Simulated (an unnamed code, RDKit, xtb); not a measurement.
# C4H12BNS: ranking a sample of isomers, part 2 of 2

Which of a sample of isomers of C4H12BNS is the most stable in the gas at 298.15 K, and what are its properties? The sample is small against all isomers, and the most stable one of this formula need not be in it.

xtb, the unnamed code and PySCF; isolated molecules.

## Step 9: The final energy

Each finalist gets a single point at CCSD(T)/def2-SVP + MP2/def2-TZVPP - MP2/def2-SVP.

c310d, CCSD(T)/def2-SVP:

File input.yaml:

```yaml
crystal:
  periodic: [false, false, false]
  atoms:
    - symbol: C
      position_ang: [-1.698405, 1.080848, -0.319183]
    - symbol: C
      position_ang: [-1.015676, 0.015223, -1.168099]
    - symbol: C
      position_ang: [-0.111550, -0.957457, -0.402919]
    - symbol: C
      position_ang: [-0.833314, -1.729051, 0.695774]
    - symbol: B
      position_ang: [2.430737, 0.147837, -1.067250]
    - symbol: "N"
      position_ang: [3.642969, 0.834648, -0.933529]
    - symbol: S
      position_ang: [1.343214, -0.092752, 0.364199]
    - symbol: H
      position_ang: [-2.274284, 1.773571, -0.952016]
    - symbol: H
      position_ang: [-0.955086, 1.670793, 0.240483]
    - symbol: H
      position_ang: [-2.398984, 0.641708, 0.408733]
    - symbol: H
      position_ang: [-0.413453, 0.496206, -1.958185]
    - symbol: H
      position_ang: [-1.779642, -0.590563, -1.692933]
    - symbol: H
      position_ang: [0.316764, -1.672337, -1.124227]
    - symbol: H
      position_ang: [-1.171910, -1.062576, 1.504554]
    - symbol: H
      position_ang: [-0.175185, -2.488924, 1.142582]
    - symbol: H
      position_ang: [-1.720263, -2.237051, 0.281182]
    - symbol: H
      position_ang: [2.111326, -0.300283, -2.144860]
    - symbol: H
      position_ang: [4.281088, 0.960134, -1.708574]
    - symbol: H
      position_ang: [3.970091, 1.240401, -0.064532]
basis:
  gaussian: {orbitals: def2-SVP}
correlation: {method: ccsd_t, frozen_orbitals: {S: 5, C: 1, B: 1, H: 0, "N": 1}}
```

On the command line:

```console
$ dft run input.yaml --threads 4 --pin off --max-ram 7830MiB --events-out events.jsonl --progress --plain --runs-dir runs
```

Log, shortened:

```text
Warning: RAYON_NUM_THREADS=4 ignored (pool sized by the plan → 4); use --threads N
Functional definition: HF
  name "HF"
[...]
1657 factors; integrals over basis functions are off by at most 1.2e-3 eV
[...]
mean field -17276.52754229 eV, -634.9006767282 hartree, gradient 5.7e-6 eV, S^2 0.000000; 0 other end points of the search recorded, 0 dependent functions left out
11 core orbitals not correlated: weight in the atoms' cores, before any rotation towards them, 1.000 or more for the frozen orbitals, at most 0.000 for the correlated occupied ones
reference -17276.52754229 eV, -634.9006767282 hartree; 21, 21 occupied and 130, 130 virtual orbitals, 1657 factors
second order -26.40847661 eV of doubles, -0.00000000 eV of singles
cycle   1  -27.87296444 eV  change    -1.5e0 eV  update   1.1e-1
[...]
cycle   8  -28.72378823 eV  change    2.4e-5 eV  update   4.6e-5
perturbative correction -0.90229596 eV, -0.0331587648 hartree
Total energy: -17306.15362648 eV, -635.9894152409 hartree
```

Wall time 52 s (4 threads of Arm Neoverse V2, shared host); peak memory 1.8 GiB.

## Step 10: c310d at MP2/def2-TZVPP

input.yaml: that of step 9 with these lines changed.

```diff
@@ -42,3 +42,6 @@
 basis:
-  gaussian: {orbitals: def2-SVP}
-correlation: {method: ccsd_t, frozen_orbitals: {S: 5, C: 1, B: 1, H: 0, "N": 1}}
+  gaussian:
+    orbitals: def2-TZVPP
+correlation:
+  method: mp2
+  frozen_orbitals: {S: 5, C: 1, B: 1, H: 0, "N": 1}
```

On the command line:

```console
$ dft run input.yaml --threads 4 --pin off --max-ram 7830MiB --events-out events.jsonl --progress --plain --runs-dir runs
```

Log:

```text
Warning: RAYON_NUM_THREADS=4 ignored (pool sized by the plan → 4); use --threads N
[... 2 set-up lines as earlier in the session ...]
  exchange = exact_x
  correlation = 0
2298 factors; integrals over basis functions are off by at most 1.3e-3 eV
mean field evaluation 1: about -17281.1568 eV, gradient 4.7e1 eV
mean field evaluation 2: about -17281.4843 eV, gradient 4.7e1 eV
mean field evaluation 4: about -17287.2512 eV, gradient 5.1e0 eV
mean field evaluation 8: about -17287.3478 eV, gradient 2.9e-1 eV
mean field -17287.34838949 eV, -635.2983355282 hartree, gradient 2.2e-6 eV, S^2 0.000000; 0 other end points of the search recorded, 0 dependent functions left out
11 core orbitals not correlated: weight in the atoms' cores, before any rotation towards them, 1.000 or more for the frozen orbitals, at most 0.000 for the correlated occupied ones
reference -17287.34838949 eV, -635.2983355282 hartree; 21, 21 occupied and 364, 364 virtual orbitals, 2298 factors
second order -32.68124565 eV of doubles, -0.00000000 eV of singles
Total energy: -17320.02963514 eV, -636.4993491536 hartree
```

Wall time 13 s (4 threads of Arm Neoverse V2, shared host); peak memory 1.6 GiB.

## Step 11: c696d at CCSD(T)/def2-SVP

File input.yaml:

```yaml
crystal:
  periodic: [false, false, false]
  atoms:
    - {symbol: C, position_ang: [-1.594872, 2.989550, 0.006094]}
    - {symbol: C, position_ang: [-0.036595, -1.231420, -0.287362]}
    - {symbol: C, position_ang: [0.043391, -1.751838, 1.147035]}
    - {symbol: C, position_ang: [1.345851, -1.135889, -0.931480]}
    - {symbol: B, position_ang: [-1.909260, 0.348014, -1.010409]}
    - {symbol: "N", position_ang: [-0.720038, 0.058310, -0.332438]}
    - {symbol: S, position_ang: [-2.705033, 1.974814, -1.023962]}
    - {symbol: H, position_ang: [-2.017033, 4.002463, 0.050210]}
    - {symbol: H, position_ang: [-0.587074, 3.051384, -0.433315]}
    - {symbol: H, position_ang: [-1.529918, 2.594469, 1.031899]}
    - {symbol: H, position_ang: [-2.475231, -0.514254, -1.639588]}
    - {symbol: H, position_ang: [-0.236507, 0.780911, 0.197031]}
    - {symbol: H, position_ang: [-0.655276, -1.925782, -0.881029]}
    - {symbol: H, position_ang: [0.633846, -1.064082, 1.777530]}
    - {symbol: H, position_ang: [-0.961035, -1.839699, 1.588132]}
    - {symbol: H, position_ang: [0.530068, -2.739103, 1.185373]}
    - {symbol: H, position_ang: [1.854679, -2.112727, -0.927616]}
    - {symbol: H, position_ang: [1.984052, -0.424646, -0.378416]}
    - {symbol: H, position_ang: [1.269151, -0.785656, -1.971970]}
basis:
  gaussian: {orbitals: def2-SVP}
correlation: {method: ccsd_t, frozen_orbitals: {S: 5, C: 1, B: 1, H: 0, "N": 1}}
```

On the command line:

```console
$ dft run input.yaml --threads 4 --pin off --max-ram 7830MiB --events-out events.jsonl --progress --plain --runs-dir runs
```

Log, shortened:

```text
Warning: RAYON_NUM_THREADS=4 ignored (pool sized by the plan → 4); use --threads N
[... 2 set-up lines as earlier in the session ...]
[...]
1657 factors; integrals over basis functions are off by at most 1.2e-3 eV
[...]
mean field -17276.41289391 eV, -634.8964634781 hartree, gradient 4.4e-6 eV, S^2 0.000000; 0 other end points of the search recorded, 0 dependent functions left out
11 core orbitals not correlated: weight in the atoms' cores, before any rotation towards them, 1.000 or more for the frozen orbitals, at most 0.000 for the correlated occupied ones
reference -17276.41289391 eV, -634.8964634781 hartree; 21, 21 occupied and 130, 130 virtual orbitals, 1657 factors
second order -26.29306002 eV of doubles, -0.00000000 eV of singles
cycle   1  -27.79739255 eV  change    -1.5e0 eV  update   1.1e-1
[...]
cycle   9  -28.66356595 eV  change    1.3e-5 eV  update   1.9e-5
perturbative correction -0.89801893 eV, -0.0330015868 hartree
Total energy: -17305.97447879 eV, -635.9828316847 hartree
```

Wall time 54 s (4 threads of Arm Neoverse V2, shared host); peak memory 1.8 GiB.

## Step 12: Free energies and the winner

Energies in kcal/mol from c310d; G adds the thermal terms to the CCSD(T)/def2-SVP + MP2/def2-TZVPP - MP2/def2-SVP energy. The columns left of the relaxed level are at the tight-binding geometries.

```
label         SMILES     spin  GFN2-xTB  HF/STO-3G  r2SCAN-D4/def2-SVP  r2SCAN-D4/def2-SVP, relaxed  HF/def2-SVP  MP2/def2-SVP  CCSD(T)/def2-SVP + MP2/def2-TZVPP - MP2/def2-SVP     G  share at equilibrium     T1
c310d  CC[C@H](C)SBN  singlet       0.0        0.0                 0.0                          0.0          0.0           0.0                                               0.0   0.0                99.8 %  0.011
c696d      CSBNC(C)C  singlet      -2.6       -3.1                 4.4                          4.2          2.6           5.3                                               4.4   3.8                 0.2 %  0.011
c341c      CCN(C)BSC  singlet      -1.3        0.8                12.1                         12.1         10.9          13.6                                              12.6  11.3               < 0.1 %  0.011
```

Lowest found: c310d, `CC[C@H](C)SBN`, a singlet. Some bond lengths: C1–C2 1.524 Å, C2–C3 1.533 Å, C3–C4 1.524 Å, B5–N6 1.400 Å, C3–S7 1.858 Å, B5–S7 1.814 Å, C1–H8 1.101 Å, C1–H9 1.102 Å, C1–H10 1.102 Å, C2–H11 1.104 Å, C2–H12 1.107 Å, C3–H13 1.102 Å, C4–H14 1.101 Å, C4–H15 1.100 Å, C4–H16 1.103 Å, B5–H17 1.210 Å. Some angles: C1–C2–C3 115.5°, C2–C3–C4 113.7°, C2–C3–S7 111.9°, C4–C3–S7 108.0°, N6–B5–S7 120.6°, C3–S7–B5 101.8°, C1–C2–H11 109.8°, C1–C2–H12 109.7°, C3–C2–H11 108.2°, C3–C2–H12 107.2°.

```xyz
19

C    -1.6984    1.0808   -0.3192
C    -1.0157    0.0152   -1.1681
C    -0.1115   -0.9575   -0.4029
C    -0.8333   -1.7291    0.6958
B     2.4307    0.1478   -1.0673
N     3.6430    0.8346   -0.9335
S     1.3432   -0.0928    0.3642
H    -2.2743    1.7736   -0.9520
H    -0.9551    1.6708    0.2405
H    -2.3990    0.6417    0.4087
H    -0.4135    0.4962   -1.9582
H    -1.7796   -0.5906   -1.6929
H     0.3168   -1.6723   -1.1242
H    -1.1719   -1.0626    1.5046
H    -0.1752   -2.4889    1.1426
H    -1.7203   -2.2371    0.2812
H     2.1113   -0.3003   -2.1449
H     4.2811    0.9601   -1.7086
H     3.9701    1.2404   -0.0645
```

## Step 13: What came out

What follows sums up all 2 parts.

```
                                 quantity                                                                     value
                   lowest structure found                                                    CC[C@H](C)SBN, singlet
                            next finalist                              CSBNC(C)C, singlet, 3.8 kcal/mol higher in G
share at equilibrium, among the finalists                                                                    99.8 %
                                   funnel  49 starts, 45 minima at GFN2-xTB, 14 screening runs, 4 relaxed, 3 ranked
```

In words: The lowest structure found is `CC[C@H](C)SBN`. The margin of 3.8 kcal/mol over the next finalist is beyond the usual error of the last level; it says nothing of structures that weren't ranked. r2SCAN-D4/def2-SVP, r2SCAN-D4/def2-SVP, relaxed, HF/def2-SVP and MP2/def2-SVP already put its bonding pattern lowest among the structures in one piece; GFN2-xTB and HF/STO-3G favour the singlet CSBNC(C)C (c696b, not a finalist). 9 minima inside the window were never screened. Lowest found is not proven lowest: the search is finite, and each finalist counts with one conformer. Only 14 drawn patterns were tried, so whole families of isomers are missing, and the result ranks this sample alone.
